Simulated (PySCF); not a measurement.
# SnI: the SCF solver's settings

The same problem is solved with other solver options, one edit a run.

Computed with PySCF 2.14.0. Level: method and basis as typed in the scripts.

1 further run of the same task is left out (for a known fault of the program).

## Step 1: The starting structure

SnI: 2 atoms, charge 0, spin multiplicity 2.

Bond lengths: Sn1–I2 2.660 Å.

## Step 2: The run that the others are compared with

input.py

```python
from pyscf import gto, scf, mp

mol = gto.M(
    atom='Sn 0 0 0; I 0 0 2.66',
    basis='def2-svp',
    ecp={'Sn': 'def2-svp', 'I': 'def2-svp'},
    charge=0,
    spin=1,
    verbose=4,
)
mf = scf.UHF(mol)
mf.kernel()
mp.MP2(mf, frozen=8).kernel()
mf.dip_moment()
print('orbital energies (hartree):', [e[max(0, n-3):n+3].round(4) for e, n in zip(mf.mo_energy, mol.nelec)])
```

Started as:

```bash
OMP_NUM_THREADS=1 python input.py
```

Its log is not repeated here.

Base result: E(SCF) = -510.049631 Eh, 13 cycles, E(MP2) − E(SCF) = -0.18662 Eh, ⟨S²⟩ = 0.762, μ = 2.48 D (of the SCF density).

The bond length is a typed value, not an optimised one.

## Step 3: Damping 0.95

Edit 1 changes damping: none → 0.95.

input.py, as its differences from that of step 2:

```diff
@@ -11,2 +11,4 @@
 mf = scf.UHF(mol)
+mf.damp = 0.95
+mf.diis_start_cycle = 8
 mf.kernel()
```

Started as:

```bash
OMP_NUM_THREADS=1 python input.py
```

Output:

```text
PySCF version 2.14.0

[INPUT] verbose = 4
[INPUT] num. atoms = 2
[INPUT] num. electrons = 47
[INPUT] charge = 0
[INPUT] spin (= nelec alpha-beta = 2S) = 1
[INPUT] symmetry False subgroup None
[INPUT] Mole.unit = angstrom
[INPUT] Symbol           X                Y                Z      unit          X                Y                Z       unit  Magmom
[INPUT]  1 Sn     0.000000000000   0.000000000000   0.000000000000 AA    0.000000000000   0.000000000000   0.000000000000 Bohr   0.0
[INPUT]  2 I      0.000000000000   0.000000000000   2.660000000000 AA    0.000000000000   0.000000000000   5.026671491343 Bohr   0.0

nuclear repulsion = 109.416340603759
number of shells = 20
number of NR pGTOs = 122
number of NR cGTOs = 52
basis = def2-svp
ecp = {'Sn': 'def2-svp', 'I': 'def2-svp'}

******** <class 'pyscf.scf.uhf.UHF'> ********
method = UHF
initial guess = minao
damping factor = 0.95
level_shift factor = 0
DIIS = <class 'pyscf.scf.diis.CDIIS'>
diis_start_cycle = 8
diis_space = 8
diis_damp = 0
SCF conv_tol = 1e-09
SCF conv_tol_grad = None
SCF max_cycles = 50
direct_scf = True
direct_scf_tol = 1e-13
number electrons alpha = 24  beta = 23
Set gradient conv threshold to 3.16228e-05
init E= -454.428380034986

[... the frontier-level lines of each cycle are left out ...]

cycle= 1 E= -508.763878218579  delta_E= -54.3  |g|= 1.75  |ddm|=  6.8
cycle= 2 E= -508.877076923838  delta_E= -0.113  |g|= 1.66  |ddm|= 0.191
cycle= 3 E= -508.982140917593  delta_E= -0.105  |g|= 1.58  |ddm|= 0.184
cycle= 4 E= -509.079464178314  delta_E= -0.0973  |g|=  1.5  |ddm|= 0.176
cycle= 5 E= -509.169417757466  delta_E= -0.09  |g|= 1.43  |ddm|= 0.168
cycle= 6 E= -509.252363992484  delta_E= -0.0829  |g|= 1.36  |ddm|= 0.161
cycle= 7 E= -509.328663590858  delta_E= -0.0763  |g|= 1.29  |ddm|= 0.154
cycle= 8 E= -509.955062381293  delta_E= -0.626  |g|= 0.509  |ddm|=    3
cycle= 9 E= -510.03488264684  delta_E= -0.0798  |g|= 0.187  |ddm|= 0.851
cycle= 10 E= -510.049278491287  delta_E= -0.0144  |g|= 0.015  |ddm|= 0.283
cycle= 11 E= -510.049560417762  delta_E= -0.000282  |g|= 0.00569  |ddm|= 0.04
cycle= 12 E= -510.049622246957  delta_E= -6.18e-05  |g|= 0.00159  |ddm|= 0.0213
cycle= 13 E= -510.049629116316  delta_E= -6.87e-06  |g|= 0.00064  |ddm|= 0.00707
cycle= 14 E= -510.049630387632  delta_E= -1.27e-06  |g|= 0.000228  |ddm|= 0.00316
cycle= 15 E= -510.049630582678  delta_E= -1.95e-07  |g|= 0.000101  |ddm|= 0.0012
cycle= 16 E= -510.049630632611  delta_E= -4.99e-08  |g|= 4.96e-05  |ddm|= 0.00067
cycle= 17 E= -510.049630646307  delta_E= -1.37e-08  |g|= 1.82e-05  |ddm|= 0.000418
cycle= 18 E= -510.049630647942  delta_E= -1.64e-09  |g|= 6.32e-06  |ddm|= 0.000152
cycle= 19 E= -510.049630648072  delta_E= -1.29e-10  |g|= 2.01e-06  |ddm|= 3.72e-05
Extra cycle  E= -510.04963064808  delta_E= -8.3e-12  |g|= 1.13e-06  |ddm|= 6.92e-06
converged SCF energy = -510.04963064808  <S^2> = 0.76199548  2S+1 = 2.0119597

******** <class 'pyscf.mp.ump2.UMP2'> ********
nocc = (np.int64(16), np.int64(15)), nmo = (44, 44)
frozen orbitals 8
E(UMP2) = -510.236247040442  E_corr = -0.18661639236245
E(SCS-UMP2) = -510.225495711669  E_corr = -0.175865063589046
E_corr(same-spin) = -0.0554707006683397
E_corr(oppo-spin) = -0.131145691694111
Dipole moment(X, Y, Z, Debye):  0.00000, -0.00000, -2.48152
orbital energies (hartree): [array([-0.3732, -0.3726, -0.2628, -0.017 ,  0.0719,  0.2424]), array([-0.3732, -0.3667, -0.3575, -0.0029,  0.0359,  0.0854])]
```

Wall time 1.5 s (1 thread of Arm Neoverse V1, shared host).

Outcome: E(SCF) = -510.049631 Eh (no change), 19 cycles, E(MP2) − E(SCF) = -0.18662 Eh, ⟨S²⟩ = 0.762, μ = 2.48 D (of the SCF density).

The script also starts DIIS later, which adds to the count of cycles.

## Step 4: Initial guess atom

Edit 2 changes initial guess: minao → atom.

input.py, as its differences from that of step 2:

```diff
@@ -11,2 +11,3 @@
 mf = scf.UHF(mol)
+mf.init_guess = 'atom'
 mf.kernel()
```

Started as:

```bash
OMP_NUM_THREADS=1 python input.py
```

Output:

```text
[... 22 set-up lines left out, the same as in an earlier log ...]
initial guess = atom
damping factor = 0
[... 2 set-up lines left out, the same as in an earlier log ...]
diis_start_cycle = 1
[... 9 set-up lines left out, the same as in an earlier log ...]
Spherically averaged atomic HF for {'I', 'Sn'}
[... 1 set-up line left out, the same as in an earlier log ...]
******** <class 'pyscf.scf.atom_hf.AtomSphAverageRHF'> ********
method = AtomSphAverageRHF
[... 1 set-up line left out, the same as in an earlier log ...]
damping factor = 0
[... 2 set-up lines left out, the same as in an earlier log ...]
diis_start_cycle = 1
[... 7 set-up lines left out, the same as in an earlier log ...]
atom = Sn
[... 1 set-up line left out, the same as in an earlier log ...]
Initial guess from minao.
init E= -190.097713769645
cycle= 1 E= -212.739080030751  delta_E= -22.6  |g|=    0  |ddm|= 5.67
cycle= 2 E= -213.109727337968  delta_E= -0.371  |g|=    0  |ddm|= 2.81
cycle= 3 E= -213.141095929743  delta_E= -0.0314  |g|=    0  |ddm|= 0.443
cycle= 4 E= -213.141185941267  delta_E= -9e-05  |g|=    0  |ddm|= 0.0617
cycle= 5 E= -213.141193003465  delta_E= -7.06e-06  |g|=    0  |ddm|= 0.02
cycle= 6 E= -213.141193023993  delta_E= -2.05e-08  |g|=    0  |ddm|= 0.00118
cycle= 7 E= -213.141193024019  delta_E= -2.68e-11  |g|=    0  |ddm|= 2.38e-05
Extra cycle  E= -213.14119302402  delta_E= -2.27e-13  |g|=    0  |ddm|= 2.16e-06
Atomic HF for atom  Sn  converged. SCF energy = -213.14119302402

******** <class 'pyscf.scf.atom_hf.AtomSphAverageRHF'> ********
method = AtomSphAverageRHF
initial guess = minao
damping factor = 0
level_shift factor = 0
DIIS = <class 'pyscf.scf.diis.CDIIS'>
diis_start_cycle = 1
diis_space = 8
diis_damp = 0
SCF conv_tol = 1e-09
SCF conv_tol_grad = None
SCF max_cycles = 50
direct_scf = True
direct_scf_tol = 1e-13
atom = I
Set gradient conv threshold to 3.16228e-05
Initial guess from minao.
init E= -264.636557067808
cycle= 1 E= -295.856582700366  delta_E= -31.2  |g|=    0  |ddm|= 7.13
cycle= 2 E= -296.456534784314  delta_E= -0.6  |g|=    0  |ddm|= 3.62
cycle= 3 E= -296.50085547937  delta_E= -0.0443  |g|=    0  |ddm|= 0.575
cycle= 4 E= -296.50092027826  delta_E= -6.48e-05  |g|=    0  |ddm|= 0.0452
cycle= 5 E= -296.500922042523  delta_E= -1.76e-06  |g|=    0  |ddm|= 0.00754
cycle= 6 E= -296.500922061485  delta_E= -1.9e-08  |g|=    0  |ddm|= 0.000817
cycle= 7 E= -296.500922061649  delta_E= -1.63e-10  |g|=    0  |ddm|= 8.76e-05
Extra cycle  E= -296.500922061649  delta_E= -1.71e-13  |g|=    0  |ddm|= 1.3e-06
Atomic HF for atom  I  converged. SCF energy = -296.500922061649

init E= -510.037089929712

[... the frontier-level lines of each cycle are left out ...]

cycle= 1 E= -510.028980611648  delta_E= 0.00811  |g|= 0.127  |ddm|= 1.04
cycle= 2 E= -510.045769581619  delta_E= -0.0168  |g|= 0.0656  |ddm|= 0.368
cycle= 3 E= -510.048963127188  delta_E= -0.00319  |g|= 0.017  |ddm|= 0.108
cycle= 4 E= -510.049548322238  delta_E= -0.000585  |g|= 0.00518  |ddm|= 0.0601
cycle= 5 E= -510.049616616022  delta_E= -6.83e-05  |g|= 0.00186  |ddm|= 0.0209
cycle= 6 E= -510.049628437598  delta_E= -1.18e-05  |g|= 0.000712  |ddm|= 0.00973
cycle= 7 E= -510.049630184931  delta_E= -1.75e-06  |g|= 0.000299  |ddm|= 0.00381
cycle= 8 E= -510.049630523906  delta_E= -3.39e-07  |g|= 0.000144  |ddm|= 0.00165
cycle= 9 E= -510.0496306287  delta_E= -1.05e-07  |g|= 5.83e-05  |ddm|= 0.00104
cycle= 10 E= -510.049630646361  delta_E= -1.77e-08  |g|= 1.89e-05  |ddm|= 0.000471
cycle= 11 E= -510.049630647793  delta_E= -1.43e-09  |g|= 7.55e-06  |ddm|= 0.000121
cycle= 12 E= -510.049630648033  delta_E= -2.4e-10  |g|= 3e-06  |ddm|= 5.01e-05
Extra cycle  E= -510.049630648061  delta_E= -2.8e-11  |g|= 1.99e-06  |ddm|= 8.25e-06
converged SCF energy = -510.049630648061  <S^2> = 0.76199572  2S+1 = 2.01196

******** <class 'pyscf.mp.ump2.UMP2'> ********
nocc = (np.int64(16), np.int64(15)), nmo = (44, 44)
frozen orbitals 8
E(UMP2) = -510.236247148969  E_corr = -0.186616500908021
E(SCS-UMP2) = -510.225495804191  E_corr = -0.175865156129669
E_corr(same-spin) = -0.0554707441845647
E_corr(oppo-spin) = -0.131145756723456
Dipole moment(X, Y, Z, Debye): -0.00000, -0.00000, -2.48153
orbital energies (hartree): [array([-0.3732, -0.3726, -0.2628, -0.017 ,  0.0719,  0.2424]), array([-0.3732, -0.3667, -0.3575, -0.0029,  0.0359,  0.0854])]
```

It took 1.5 s on 1 thread of Arm Neoverse V1, shared host.

Result: E(SCF) = -510.049631 Eh (no change), 12 cycles, E(MP2) − E(SCF) = -0.18662 Eh, ⟨S²⟩ = 0.762, μ = 2.48 D (of the SCF density).

## Step 5: Side by side

| run | E(SCF) (hartree) | from base (eV) | cycles | gap, α spin (eV) | SCF dipole (D) | after the SCF |
| --- | --- | --- | --- | --- | --- | --- |
| base | -510.049631 | 0 | 13 | 6.69 | 2.48 | MP2 correlation -5.078 eV, core frozen |
| damping 0.95 | -510.049631 | 0.0000 | 19 | 6.69 | 2.48 | MP2 correlation -5.078 eV, core frozen |
| initial guess atom | -510.049631 | 0.0000 | 12 | 6.69 | 2.48 | MP2 correlation -5.078 eV, core frozen |

Wall time on 1 thread of Arm Neoverse V1, shared host, start-up included: base 1.4 s; damping 0.95 1.5 s; initial guess atom 1.5 s.

Distance from each run's final energy (log10 hartree) by cycle:

```csv
run,cycle 1,cycle 2,cycle 3,cycle 5,cycle 8,cycle 12
base,0.1,-0.5,-1.8,-3.6,-6.2,-9.4
damping 0.95,0.1,0.1,0.0,-0.1,-1.0,-5.1
initial guess atom,-1.7,-2.4,-3.2,-4.9,-6.9,-10.6
```

In words: The SCF energy stays the same, to the digits that matter, with damping 0.95 or initial guess atom. The base needs 13 cycles and the run with damping 0.95 needs 19.
